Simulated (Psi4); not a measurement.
**A workflow on CH5FGeO (SMILES [CH3][GeH]([OH])[F])**

Wanted: a series of 15 runs (wB97X-D/def2-SVP, U-wB97X-D/def2-SVP) of CH5FGeO and its partners. 

Program for the calculation: Psi4 1.11.

### 1 The system as given

CH5FGeO: 9 atoms, total charge 0, spin state singlet. As SMILES, `[CH3][GeH]([OH])[F]`. Geometry: relaxed at PBE0-D4/def2-TZVP. This is one conformer, not always the lowest.

Bond lengths: C1–Ge2 1.923 Å, Ge2–O3 1.766 Å, Ge2–F4 1.745 Å, C1–H5 1.090 Å, C1–H6 1.091 Å, C1–H7 1.090 Å, Ge2–H8 1.538 Å, O3–H9 0.960 Å. Some angles: C1–Ge2–O3 107.0°, C1–Ge2–F4 108.4°, O3–Ge2–F4 106.8°, C1–Ge2–H8 118.4°, O3–Ge2–H8 111.2°, F4–Ge2–H8 104.4°, Ge2–C1–H5 108.9°, Ge2–C1–H6 110.1°, Ge2–C1–H7 110.2°, Ge2–O3–H9 113.6°.

### 2 The energy at wB97X-D/def2-SVP (density fitting) (run 1)

The input, input.inp:

```
memory 1600 MB

molecule molecule1 {
  0 1
  C
  Ge 1 1.922982
  O 2 1.765877 1 106.98789
  F 2 1.744543 3 106.78923 1 115.91498
  H 1 1.090174 2 108.8853 4 -60.94238
  H 1 1.090616 5 109.06143 2 120.20524
  H 1 1.090145 5 109.26788 6 119.3421
  H 2 1.538085 4 104.42043 3 -117.90924
  H 3 0.959687 2 113.56644 8 49.93046
  symmetry c1
}

set basis def2-SVP
set reference rks

energy_value = energy("wb97x-d")
print_variables()
```

On the command line:

```bash
$ psi4 -n 1 input.inp input.out
```

input.out, cut to the lines that bear on the results:

```text
[...]
  Running in c1 symmetry.
[...]
  Nuclear repulsion =  316.989967787401042
[...]
  Multiplicity = 1
[...]
  Nalpha       = 30
  Nbeta        = 30
[...]
    Number of basis functions: 99
[...]
   @DF-RKS iter   1: -2291.60760020243106   -2.69107e+00   2.36502e-02 DIIS/ADIIS
[...]
   @DF-RKS iter  10: -2292.82771208681015   -5.82713e-09   1.59766e-07 DIIS
[...]
    Orbital Energies [Eh]
    ---------------------
    Doubly Occupied:
       1A   -398.985707     2A    -49.956195     3A    -44.468363
       4A    -44.467795     5A    -44.467194     6A    -24.765672
       7A    -19.255450     8A    -10.304687     9A     -6.364865
      10A     -4.533414    11A     -4.531154    12A     -4.528561
      13A     -1.356912    14A     -1.347745    15A     -1.342198
      16A     -1.341283    17A     -1.340935    18A     -1.201863
      19A     -1.070688    20A     -0.807927    21A     -0.646024
      22A     -0.567096    23A     -0.522831    24A     -0.504138
      25A     -0.487479    26A     -0.485040    27A     -0.470236
      28A     -0.427831    29A     -0.411831    30A     -0.392826
[...]
  @DF-RKS Final Energy: -2292.82771208681015
   => Energetics <=
    Nuclear Repulsion Energy =            316.9899677874010422
    One-Electron Energy =               -3823.7577214254633873
    Two-Electron Energy =                1291.4952742364116602
    DFT Exchange-Correlation Energy =     -77.5526123026590710
    Empirical Dispersion Energy =          -0.0026203825010488
    VV10 Nonlocal Energy =                  0.0000000000000000
    Total Energy =                      -2292.8277120868106067
[...]
 Multipole Moments:
 ------------------------------------------------------------------------------------
     Multipole            Electronic (a.u.)      Nuclear  (a.u.)        Total (a.u.)
 ------------------------------------------------------------------------------------
 L = 1.  Multiply by 2.5417464519 to convert [e a0] to [Debye]
 Dipole X            :         -0.4741005            1.1879274            0.7138269
 Dipole Y            :          2.3215988           -2.2689808            0.0526179
 Dipole Z            :          5.1510449           -5.3027873           -0.1517424
 Magnitude           :                                                    0.7316715
[...]
```

Wall time 8.1 s (1 thread of Intel Xeon Platinum 8488C (Sapphire Rapids), shared host); peak memory 0.77 GiB.

### 3 The distorted shape: the energy at wB97X-D/def2-SVP (density fitting) (run 2)

The input, input.inp:

```
memory 1.6 GB

molecule {
  0 1
  C
  Ge 1 1.922982
  O 2 1.765877 1 106.98789
  F 2 1.4829 3 106.78921 1 115.915
  H 1 1.090174 2 108.8853 4 -60.94238
  H 1 1.090616 5 109.06143 2 120.20524
  H 1 1.090145 5 109.26788 6 119.3421
  H 2 1.538085 4 104.42043 3 -117.90923
  H 3 0.959687 2 113.56644 4 -63.41338
  units angstrom
  symmetry c1
}

set globals {
  basis def2-SVP
  reference rks
}

result, w = energy("wb97x-d", return_wfn=True)
```

On the command line:

```bash
$ psi4 input.inp input.out -n 1
```

input.out, cut to the lines that bear on the results:

```text
[...]
  Running in c1 symmetry.
[...]
  Nuclear repulsion =  334.640208396506182
[...]
  Multiplicity = 1
[...]
  Nalpha       = 30
  Nbeta        = 30
[...]
    Number of basis functions: 99
[...]
   @DF-RKS iter   1: -2291.52818512209478   -2.10917e+00   2.38942e-02 DIIS/ADIIS
[...]
   @DF-RKS iter   9: -2292.76721953349715   -5.13651e-08   7.24319e-07 DIIS
[...]
    Orbital Energies [Eh]
    ---------------------
    Doubly Occupied:
       1A   -398.964720     2A    -49.938080     3A    -44.449781
       4A    -44.449213     5A    -44.448674     6A    -24.800382
       7A    -19.241385     8A    -10.293469     9A     -6.354547
      10A     -4.524900    11A     -4.520634    12A     -4.518104
      13A     -1.412051    14A     -1.339951    15A     -1.334901
      16A     -1.332258    17A     -1.330990    18A     -1.242492
      19A     -1.058772    20A     -0.799271    21A     -0.658040
      22A     -0.584965    23A     -0.563899    24A     -0.554335
      25A     -0.502834    26A     -0.493095    27A     -0.479815
      28A     -0.419313    29A     -0.401906    30A     -0.381434
[...]
  @DF-RKS Final Energy: -2292.76721953349715
   => Energetics <=
    Nuclear Repulsion Energy =            334.6402083965061820
    One-Electron Energy =               -3858.7908485643379208
    Two-Electron Energy =                1309.0398354449457656
    DFT Exchange-Correlation Energy =     -77.6538129710894367
    Empirical Dispersion Energy =          -0.0026018395221735
    VV10 Nonlocal Energy =                  0.0000000000000000
    Total Energy =                      -2292.7672195334971548
[...]
 Multipole Moments:
 ------------------------------------------------------------------------------------
     Multipole            Electronic (a.u.)      Nuclear  (a.u.)        Total (a.u.)
 ------------------------------------------------------------------------------------
 L = 1.  Multiply by 2.5417464519 to convert [e a0] to [Debye]
 Dipole X            :         -0.8603480            1.1665587            0.3062107
 Dipole Y            :          2.5101491           -2.2590920            0.2510571
 Dipole Z            :          5.3152050           -5.2949518            0.0202532
 Magnitude           :                                                    0.3964907
[...]
```

It took 7.5 s on 1 thread of Intel Xeon Platinum 8488C (Sapphire Rapids), shared host; peak memory 0.78 GiB.

Run 3 isn't shown in full; the table further down has it.

### 4 The distorted shape: the energy at wB97X-D/def2-SVP (density fitting) (run 4)

The input, ch5fgeo.dat:

```
memory 1600 MB

molecule {
  0 1
  C     -0.934827     1.215367    -0.201614
  Ge    -0.177527    -0.405233     0.504086
  O      1.004173     0.067767     1.728086
  F      0.974400    -1.438600    -1.153800
  H     -0.126927     1.863367    -0.542014
  H     -1.503727     1.731967     0.572286
  H     -1.592927     0.989767    -1.040914
  H     -1.131327    -1.486633     1.039386
  H      1.450673    -0.676233     2.138086
  symmetry c1
}


energy("wb97x-d/def2-SVP")
```

On the command line:

```bash
$ psi4 ch5fgeo.dat ch5fgeo.out -n 1
```

ch5fgeo.out, cut to the lines that bear on the results:

```text
[...]
  Running in c1 symmetry.
[...]
  Nuclear repulsion =  292.958128295833376
[...]
  Multiplicity = 1
[...]
  Nalpha       = 30
  Nbeta        = 30
[...]
    Number of basis functions: 99
[...]
   @DF-RKS iter   1: -2291.56162486731409   -3.03350e+00   2.34212e-02 DIIS/ADIIS
[...]
   @DF-RKS iter  10: -2292.76440437985320   -2.17960e-08   2.72612e-07 DIIS
[...]
    Orbital Energies [Eh]
    ---------------------
    Doubly Occupied:
       1A   -399.017868     2A    -49.988173     3A    -44.501300
       4A    -44.499365     5A    -44.498723     6A    -24.694090
       7A    -19.281581     8A    -10.324754     9A     -6.393442
      10A     -4.562850    11A     -4.558951    12A     -4.556117
      13A     -1.376769    14A     -1.372603    15A     -1.369873
      16A     -1.368123    17A     -1.367925    18A     -1.097522
      19A     -1.090083    20A     -0.825791    21A     -0.659329
      22A     -0.572029    23A     -0.526465    24A     -0.515940
      25A     -0.465130    26A     -0.454840    27A     -0.424561
      28A     -0.393376    29A     -0.375973    30A     -0.374944
[...]
  @DF-RKS Final Energy: -2292.76440437985320
   => Energetics <=
    Nuclear Repulsion Energy =            292.9581282958333759
    One-Electron Energy =               -3775.3085469389816353
    Two-Electron Energy =                1267.0633329264696840
    DFT Exchange-Correlation Energy =     -77.4748542462776584
    Empirical Dispersion Energy =          -0.0024644168971154
    VV10 Nonlocal Energy =                  0.0000000000000000
    Total Energy =                      -2292.7644043798532039
[...]
 Multipole Moments:
 ------------------------------------------------------------------------------------
     Multipole            Electronic (a.u.)      Nuclear  (a.u.)        Total (a.u.)
 ------------------------------------------------------------------------------------
 L = 1.  Multiply by 2.5417464519 to convert [e a0] to [Debye]
 Dipole X            :          0.5743125           -1.6465523           -1.0722398
 Dipole Y            :         -5.1197616            5.6772003            0.5574387
 Dipole Z            :          0.7846573            0.3118869            1.0965442
 Magnitude           :                                                    1.6318227
[...]
```

Wall time 9.3 s (1 thread of Intel Xeon Platinum 8488C (Sapphire Rapids), shared host); peak memory 0.76 GiB.

Runs 5 to 14 aren't shown in full; the table further down has their settings and results.

(Continued in part 2 of 2.)
